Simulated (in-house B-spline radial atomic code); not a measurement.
# Tc²²⁺: excited configurations

Wanted: excitation energies of Tc²²⁺ as differences of total energies (ΔSCF).

Program: in-house B-spline radial atomic code version 1. Level of theory: Dirac-Hartree-Fock, average of configuration, Fermi nucleus, basis-set limit. These are calculated values, not measurements, unless marked.

## (1) What is computed

```
element       : technetium (Z = 43)
charge        : +22
electrons     : 21
configuration : [Ar] 3d3
Hamiltonian   : Dirac-Coulomb
nucleus       : Fermi, rms radius 4.411 fm
```

Outer shells as boxes (Hund's rule):

[Ar] 3d3
```
[Ar] core
3d [↑ ][↑ ][↑ ][  ][  ]
```

The boxes draw the filling by Hund's rule, which heavy ions in jj coupling don't follow; these runs average over all states of the configuration.

Input settings:

```ini
Z = 43
electrons = 21.0
configuration = [Ar] 3d3
hamiltonian = dirac
method = hf
spin_polarised = False
nucleus = fermi
rms_radius = 4.411169945885085
mass_number = 97
atomic_mass = 96.90636072
speed_of_light = 137.035999084
```

The reference is known from an earlier run: -4003.440503 hartree in all. Up to eight levels, counted from the top:

```
orbital  occupation  energy (eV)  <r> (bohr)
  2s1/2           2     -3943.90      0.1480
  2p1/2           2     -3696.75      0.1262
  2p3/2           4     -3576.71      0.1307
  3s1/2           2     -1292.43      0.3844
  3p1/2           2     -1194.79      0.3735
  3p3/2           4     -1169.93      0.3813
  3d3/2         1.2     -1033.20      0.3420
  3d5/2         1.8     -1028.12      0.3443
```

## (2) [Ne] 3s2 3p5 3d3 7d1

Settings: those of step 1 with these lines changed.

```diff
@@ -2,3 +2,3 @@
 electrons = 21.0
-configuration = [Ar] 3d3
+configuration = [Ne] 3s2 3p5 3d3 7d1
 hamiltonian = dirac
```

Main fields of the result record, rounded:

```text
{
  "status": "converged",
  "scf [iteration, energy, orbital gradient]": [
    [1, -3940.71816588, 3.1],
    [2, -3965.64491084, 0.363],
    [3, -3965.9519439, 0.157],
    [4, -3966.01128211, 0.07],
    [5, -3966.02531917, 0.00965],
    [6, -3966.02552663, 0.000123],
    [7, -3966.02552666, 3.57e-06],
    [8, -3966.02552666, 1.42e-07]
  ],
  "energy [hartree]": {"total": -3966.02552666, "kinetic": 4131.92861147, "nuclear": -8885.61744055, "coulomb": 879.726341507, "exact_exchange": -92.0630390898},
  "breit [hartree]": {"gaunt": 2.780478, "retardation": -0.2686063, "frequency_dependence": -0.01895602},
  "qed [hartree]": {"self_energy": 1.967859, "uehling": -0.2289507, "wichmann_kroll": 0.003601853},
  "recoil [hartree]": 0.01657279,
  "total_with_corrections [hartree]": -3961.77352823,
  "orbitals [hartree, bohr; first row names the columns]": [
    ["name", "occ", "eps", "<r>"],
    ["1s1/2", 2.0, -812.41994, 0.03427],
    ["2s1/2", 2.0, -147.20738, 0.14779],
    ["2p1/2", 2.0, -138.1643, 0.12621],
    ["2p3/2", 4.0, -133.74103, 0.13072],
    ["3s1/2", 2.0, -49.028084, 0.38175],
    ["3p1/2", 1.6667, -45.631619, 0.3699],
    ["3p3/2", 3.3333, -44.702759, 0.37751],
    ["3d3/2", 1.2, -39.738238, 0.33758],
    ["3d5/2", 1.8, -39.54762, 0.33986],
    ["7d3/2", 0.4, -5.8309783, 2.8318],
    ["7d5/2", 0.6, -5.8213274, 2.8368]
  ],
  "sum_r [bohr^k]": {"-1": 206.6437, "1": 7.629439, "2": 10.74904},
  "energy_minus_base [hartree]": 37.4149763,
  "energy_minus_base_with_corrections [hartree]": 37.3845503
}
```

Wall time 0.83 s (1 thread, shared host).

energy_minus_base is the energy less that of the reference run.

Radial density 4πr²n(r) and radial functions P(r) = rR(r):

```
r (bohr)      4πr²n    3p3/2    3d5/2    7d5/2
 0.00314      6.642   0.0101   0.0001   0.0000
 0.00480      12.89   0.0225   0.0002   0.0001
 0.00733      23.19   0.0493   0.0008   0.0002
  0.0112      37.28   0.1047   0.0028   0.0008
  0.0171      50.66   0.2125   0.0092   0.0026
  0.0262      54.77   0.4049   0.0291   0.0081
  0.0400      48.17   0.6882   0.0857   0.0236
  0.0611      49.55   0.9788   0.2309   0.0628
  0.0934      64.79   0.9939   0.5475   0.1444
   0.143      53.55   0.3240   1.0817   0.2623
   0.218      30.28  -0.9645   1.6367   0.3040
   0.333      33.13  -1.8010   1.7074   0.0490
   0.510      14.22  -1.2497   1.0285  -0.3706
   0.779     0.8789  -0.3175   0.2749  -0.0085
    1.19     0.1535  -0.0199   0.0214   0.3887
    1.82     0.3191  -0.0002  -0.0003  -0.5647
    2.78     0.4199   0.0000   0.0006   0.6459
    4.25     0.1068   0.0000   0.0003   0.3280
    6.50  2.418e-05   0.0000   0.0000   0.0050
    9.93  5.217e-11   0.0000   0.0000   0.0000
```

Clear maxima of the radial density (full grid of the record): 0.026, 0.093, 0.33, 1.8, 3.4 bohr.

## (3) Run with [Ne] 3s2 3p5 3d3 6d1

Settings: those of step 2 with these lines changed.

```diff
@@ -2,3 +2,3 @@
 electrons = 21.0
-configuration = [Ne] 3s2 3p5 3d3 7d1
+configuration = [Ne] 3s2 3p5 3d3 6d1
 hamiltonian = dirac
```

Result record:

```text
{
  "status": "converged",
  "scf [iteration, energy, orbital gradient]": [
    [1, -3942.96583051, 3.1],
    [2, -3967.84409449, 0.364],
    [3, -3968.16244111, 0.157],
    [4, -3968.22375827, 0.0696],
    [5, -3968.23816674, 0.00979],
    [6, -3968.23838833, 0.000127],
    [7, -3968.23838836, 3.08e-06],
    [8, -3968.23838836, 8.39e-08]
  ],
  "energy [hartree]": {"total": -3968.23838836, "kinetic": 4134.14495157, "nuclear": -8893.54126871, "coulomb": 883.243343117, "exact_exchange": -92.0854143435},
  "breit [hartree]": {"gaunt": 2.780938, "retardation": -0.2687207, "frequency_dependence": -0.01895407},
  "qed [hartree]": {"self_energy": 1.967824, "uehling": -0.2289469, "wichmann_kroll": 0.003601793},
  "recoil [hartree]": 0.01657875,
  "total_with_corrections [hartree]": -3963.98606736,
  "orbitals [hartree, bohr; first row names the columns]": [
    ["name", "occ", "eps", "<r>"],
    ["1s1/2", 2.0, -812.23456, 0.03427],
    ["2s1/2", 2.0, -147.02558, 0.1478],
    ["2p1/2", 2.0, -137.9815, 0.12622],
    ["2p3/2", 4.0, -133.55847, 0.13072],
    ["3s1/2", 2.0, -48.862612, 0.38183],
    ["3p1/2", 1.6667, -45.465372, 0.37],
    ["3p3/2", 3.3333, -44.537031, 0.37761],
    ["3d3/2", 1.2, -39.570088, 0.33764],
    ["3d5/2", 1.8, -39.379623, 0.33992],
    ["6d3/2", 0.4, -8.0476351, 2.0178],
    ["6d5/2", 0.6, -8.0319946, 2.022]
  ],
  "sum_r [bohr^k]": {"-1": 206.828, "1": 6.815859, "2": 6.322805},
  "energy_minus_base [hartree]": 35.2021146,
  "energy_minus_base_with_corrections [hartree]": 35.1720112
}
```

It took 0.7 s on 1 thread, shared host.

## (4) Configuration [Ar] 3d2 6p1

Settings: those of step 3 with these lines changed.

```diff
@@ -2,3 +2,3 @@
 electrons = 21.0
-configuration = [Ne] 3s2 3p5 3d3 6d1
+configuration = [Ar] 3d2 6p1
 hamiltonian = dirac
```

Result record:

```text
{
  "status": "converged",
  "scf [iteration, energy, orbital gradient]": [
    [1, -3950.59392546, 2.91],
    [2, -3973.82981245, 0.298],
    [3, -3974.16109084, 0.128],
    [4, -3974.22436534, 0.0552],
    [5, -3974.23899458, 0.00751],
    [6, -3974.23924234, 0.000107],
    [7, -3974.23924236, 2.5e-06],
    [8, -3974.23924236, 1.35e-07]
  ],
  "energy [hartree]": {"total": -3974.23924236, "kinetic": 4141.25414089, "nuclear": -8904.2704762, "coulomb": 882.980098526, "exact_exchange": -94.2030055733},
  "breit [hartree]": {"gaunt": 2.808624, "retardation": -0.2725025, "frequency_dependence": -0.01949913},
  "qed [hartree]": {"self_energy": 1.968967, "uehling": -0.2289503, "wichmann_kroll": 0.003601973},
  "recoil [hartree]": 0.01665378,
  "total_with_corrections [hartree]": -3969.96234795,
  "orbitals [hartree, bohr; first row names the columns]": [
    ["name", "occ", "eps", "<r>"],
    ["1s1/2", 2.0, -812.10018, 0.034276],
    ["2s1/2", 2.0, -147.22336, 0.14782],
    ["2p1/2", 2.0, -138.15879, 0.12605],
    ["2p3/2", 4.0, -133.74169, 0.13054],
    ["3s1/2", 2.0, -49.104319, 0.38111],
    ["3p1/2", 2.0, -45.525749, 0.36967],
    ["3p3/2", 4.0, -44.591245, 0.3773],
    ["3d3/2", 0.8, -39.77847, 0.33685],
    ["3d5/2", 1.2, -39.585708, 0.33913],
    ["6p1/2", 0.33333, -8.6287075, 1.9634],
    ["6p3/2", 0.66667, -8.5556199, 1.9805]
  ],
  "sum_r [bohr^k]": {"-1": 207.0775, "1": 6.800392, "2": 6.109503},
  "energy_minus_base [hartree]": 29.2012606,
  "energy_minus_base_with_corrections [hartree]": 29.1957306
}
```

Wall time 0.66 s (1 thread, shared host).

## (5) Run with [Ne] 3s2 3p5 3d3 6p1

Settings: those of step 4 with these lines changed.

```diff
@@ -2,3 +2,3 @@
 electrons = 21.0
-configuration = [Ar] 3d2 6p1
+configuration = [Ne] 3s2 3p5 3d3 6p1
 hamiltonian = dirac
```

Result record:

```text
{
  "status": "converged",
  "scf [iteration, energy, orbital gradient]": [
    [1, -3943.52933921, 3.11],
    [2, -3968.26964278, 0.375],
    [3, -3968.67908656, 0.16],
    [4, -3968.75574343, 0.0694],
    [5, -3968.7729312, 0.0108],
    [6, -3968.77327202, 0.000149],
    [7, -3968.77327207, 3.41e-06],
    [8, -3968.77327207, 1.69e-07]
  ],
  "energy [hartree]": {"total": -3968.77327207, "kinetic": 4134.76284677, "nuclear": -8894.72189187, "coulomb": 883.2799765, "exact_exchange": -92.0942034793},
  "breit [hartree]": {"gaunt": 2.782904, "retardation": -0.2690141, "frequency_dependence": -0.01899528},
  "qed [hartree]": {"self_energy": 1.967902, "uehling": -0.2289467, "wichmann_kroll": 0.0036018},
  "recoil [hartree]": 0.01658338,
  "total_with_corrections [hartree]": -3964.5192372,
  "orbitals [hartree, bohr; first row names the columns]": [
    ["name", "occ", "eps", "<r>"],
    ["1s1/2", 2.0, -812.21558, 0.03427],
    ["2s1/2", 2.0, -147.02764, 0.1478],
    ["2p1/2", 2.0, -137.98222, 0.12622],
    ["2p3/2", 4.0, -133.5596, 0.13072],
    ["3s1/2", 2.0, -48.862129, 0.3818],
    ["3p1/2", 1.6667, -45.466302, 0.36993],
    ["3p3/2", 3.3333, -44.537731, 0.37754],
    ["3d3/2", 1.2, -39.56922, 0.33771],
    ["3d5/2", 1.8, -39.378708, 0.33998],
    ["6p1/2", 0.33333, -8.6216169, 1.9649],
    ["6p3/2", 0.66667, -8.5485984, 1.982]
  ],
  "sum_r [bohr^k]": {"-1": 206.8554, "1": 6.771591, "2": 6.092799},
  "energy_minus_base [hartree]": 34.6672309,
  "energy_minus_base_with_corrections [hartree]": 34.6388413
}
```

Run time: 0.69 s. Hardware: 1 thread, shared host.

## (6) Configuration [Ne] 3s2 3p5 3d3 7s1

Settings: those of step 5 with these lines changed.

```diff
@@ -2,3 +2,3 @@
 electrons = 21.0
-configuration = [Ne] 3s2 3p5 3d3 6p1
+configuration = [Ne] 3s2 3p5 3d3 7s1
 hamiltonian = dirac
```

Result record:

```text
{
  "status": "converged",
  "scf [iteration, energy, orbital gradient]": [
    [1, -3941.28696534, 3.1],
    [2, -3966.0881597, 0.368],
    [3, -3966.4908907, 0.157],
    [4, -3966.56643213, 0.0678],
    [5, -3966.58343759, 0.0107],
    [6, -3966.58376695, 0.000141],
    [7, -3966.583767, 2.84e-06],
    [8, -3966.583767, 6.82e-08]
  ],
  "energy [hartree]": {"total": -3966.583767, "kinetic": 4132.61344233, "nuclear": -8886.95797131, "coulomb": 879.833663001, "exact_exchange": -92.0729010184},
  "breit [hartree]": {"gaunt": 2.781117, "retardation": -0.2685941, "frequency_dependence": -0.01894954},
  "qed [hartree]": {"self_energy": 1.968908, "uehling": -0.229063, "wichmann_kroll": 0.003603605},
  "recoil [hartree]": 0.01658414,
  "total_with_corrections [hartree]": -3962.33016172,
  "orbitals [hartree, bohr; first row names the columns]": [
    ["name", "occ", "eps", "<r>"],
    ["1s1/2", 2.0, -812.40878, 0.03427],
    ["2s1/2", 2.0, -147.20766, 0.14779],
    ["2p1/2", 2.0, -138.1614, 0.12621],
    ["2p3/2", 4.0, -133.73825, 0.13071],
    ["3s1/2", 2.0, -49.024383, 0.38169],
    ["3p1/2", 1.6667, -45.625433, 0.36987],
    ["3p3/2", 3.3333, -44.696379, 0.37748],
    ["3d3/2", 1.2, -39.731701, 0.3376],
    ["3d5/2", 1.8, -39.541036, 0.33988],
    ["7s1/2", 1.0, -6.3833202, 2.7071]
  ],
  "sum_r [bohr^k]": {"-1": 206.6749, "1": 7.501513, "2": 9.889292},
  "energy_minus_base [hartree]": 36.8567359,
  "energy_minus_base_with_corrections [hartree]": 36.8279168
}
```

Run time: 0.79 s. Hardware: 1 thread, shared host.

## (7) All configurations in order

| net move | configuration | energy above the reference (eV) | with Breit, QED, recoil (eV) | largest <r> (bohr) |
| --- | --- | --- | --- | --- |
| 3d → 6p | [Ar] 3d2 6p1 | 794.61 | 794.46 | 1.98 |
| 3p → 6p | [Ne] 3s2 3p5 3d3 6p1 | 943.34 | 942.57 | 1.98 |
| 3p → 6d | [Ne] 3s2 3p5 3d3 6d1 | 957.90 | 957.08 | 2.02 |
| 3p → 7s | [Ne] 3s2 3p5 3d3 7s1 | 1002.92 | 1002.14 | 2.71 |
| 3p → 7d | [Ne] 3s2 3p5 3d3 7d1 | 1018.11 | 1017.29 | 2.84 |

Quantum defects of the promoted electron, δ = n − ζ/√(−2ε) with ζ = 23 and ε its orbital energy in hartree:

| promotion | δ |
| --- | --- |
| 3d → 6p | 0.448 |
| 3p → 6p | 0.445 |
| 3p → 6d | 0.264 |
| 3p → 7s | 0.563 |
| 3p → 7d | 0.262 |

What this shows: At the bottom stands 3d → 6p (794.61 eV), at the top 3p → 7d (1018.11 eV). Two partly filled shells share a symmetry and can mix in the average, which may lower the energy, for: 3p → 6p; 3p → 6d; 3p → 7d. These are averages over configurations, without correlation, not spectroscopic levels.
